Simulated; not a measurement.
# H₆OSSi₂ (built from SMILES O[SiH]([SiH3])S): search for a transition state

Wanted: the transition state of a 1,2-elimination (form S2–H4 and break Si1–S2, O3–H4). The guess is relaxed with those distances held, a saddle search follows, and vibrations and two downhill relaxations check it.

Method: PBE0-D4, def2-SVP first, then def2-TZVP; program: unnamed code, Gaussian basis.

114 further runs of the same task are left out: 114 set aside as unsound or not needed.

## (1) Where the work starts

The guess: 10 atoms, charge 0, spin multiplicity 1.

Atoms are counted from 1 here; the program's logs count them from 0.

Bond lengths: Si1–O3 1.567 Å, Si1–H5 1.466 Å, Si1–Si6 2.302 Å, S2–H4 1.620 Å, S2–H7 1.326 Å, Si6–H8 1.466 Å, Si6–H9 1.465 Å, Si6–H10 1.468 Å. Angles: O3–Si1–H5 116.5°, O3–Si1–Si6 120.7°, H5–Si1–Si6 119.9°, H4–S2–H7 92.0°, Si1–Si6–H8 111.5°, Si1–Si6–H9 113.2°, Si1–Si6–H10 107.9°, H8–Si6–H9 107.6°, H8–Si6–H10 108.1°, H9–Si6–H10 108.4°.

Coordinates:

```xyz
10
H6OSSi2
Si   -0.0681    0.7567    0.0669
S     1.1813   -0.0430   -1.9228
O    -1.0431    1.1933   -1.0793
H    -0.2602    0.6944   -1.9755
H     0.8906    1.7640    0.5303
Si   -0.5464   -1.0673    1.3874
H     1.8238    1.0978   -2.1301
H     0.6720   -1.6630    1.9440
H    -1.2694   -2.1234    0.6743
H    -1.3805   -0.6095    2.5047
```

Distances that are to change: S2–H4 1.62 Å, Si1–S2 2.48 Å, O3–H4 1.29 Å.

## (2) Relaxing the guess with the reacting distances held

hold/in.yaml reads:

```yaml
crystal:
  periodic: [false, false, false]
  atoms:
    - {symbol: Si, position_ang: [-0.068100, 0.756700, 0.066900]}
    - {symbol: S, position_ang: [1.181300, -0.043000, -1.922800]}
    - {symbol: O, position_ang: [-1.043100, 1.193300, -1.079300]}
    - {symbol: H, position_ang: [-0.260200, 0.694400, -1.975500]}
    - {symbol: H, position_ang: [0.890600, 1.764000, 0.530300]}
    - {symbol: Si, position_ang: [-0.546400, -1.067300, 1.387400]}
    - {symbol: H, position_ang: [1.823800, 1.097800, -2.130100]}
    - {symbol: H, position_ang: [0.672000, -1.663000, 1.944000]}
    - {symbol: H, position_ang: [-1.269400, -2.123400, 0.674300]}
    - {symbol: H, position_ang: [-1.380500, -0.609500, 2.504700]}
basis:
  gaussian: {orbitals: def2-SVP}
hamiltonian: {xc: pbe0, dispersion: d4}
relax: {f_tol: 0.04, max_steps: 150, escape_saddle: false, constraints: [{distance: [1, 3]}, {distance: [0, 1]}, {distance: [2, 3]}]}
```

Run with:

```console
> dft run in.yaml --threads 4 --pin off --events-out ev --progress --plain --max-ram 9574MiB
```

After this run come: Force constants to start from; Saddle search in the small basis; Saddle search in triple zeta; Checking the order of the point; Relaxing after a step of 0.30 Å one way along the mode; Relaxing after a step of 0.30 Å the other way along the mode.

Q: Predict the outcome of this session. Wanted: imaginary mode; barrier from the start side; barrier from the end side; energy of the step; pairs that change; zero-point energy at the saddle.

**Answer**, as computed:

```
                       quantity                                        value
                 imaginary mode                                    522i cm⁻¹
    barrier from the start side                                51.5 kcal/mol
      barrier from the end side                                 2.8 kcal/mol
             energy of the step                               +48.7 kcal/mol
              pairs that change  S2–H4 formed, Si1–S2 loosened, O3–H4 broken
zero-point energy at the saddle                                     1.438 eV
```

What this shows: One imaginary mode, 522i cm⁻¹, makes this a first-order saddle. It joins the planned start and end. A bond meant to break is only loosened at the end: the products stay bound as an adduct. At PBE0-D4/def2-TZVP the electronic barrier is 51.5 kcal/mol, about 87 kT at 298 K, and the step runs 48.7 kcal/mol uphill. A step off the saddle overshot and began above it in energy, so the link to its end is likely but not proven. Lower complexes than these ends may exist.

Cost: 122 of the runs behind this (inputs of 3 to 10 atoms) took 0.15 s to 1.9 min of wall time each (median 2.7 s), on 4 threads of Arm Neoverse V1. Among them: PBE0-D4/def2-SVP (5 runs, 10 atoms), 1.1 to 49 s each; PBE0-D4/def2-TZVPP (5 runs, 3 to 10 atoms), 0.25 to 3.2 s each; PBE0-D4/def2-TZVP relaxation (2 runs, 3 to 7 atoms), 0.7 to 25 s each; PBE0-D4/def2-TZVP (2 runs, 10 atoms), 50 to 68 s each; PBE0-D4/def2-TZVP vibrational analysis (5 runs, 3 to 10 atoms), 1.5 s to 1.9 min each. Each time covers all that its run computed. The hosts were shared with other jobs. The program was a development build.
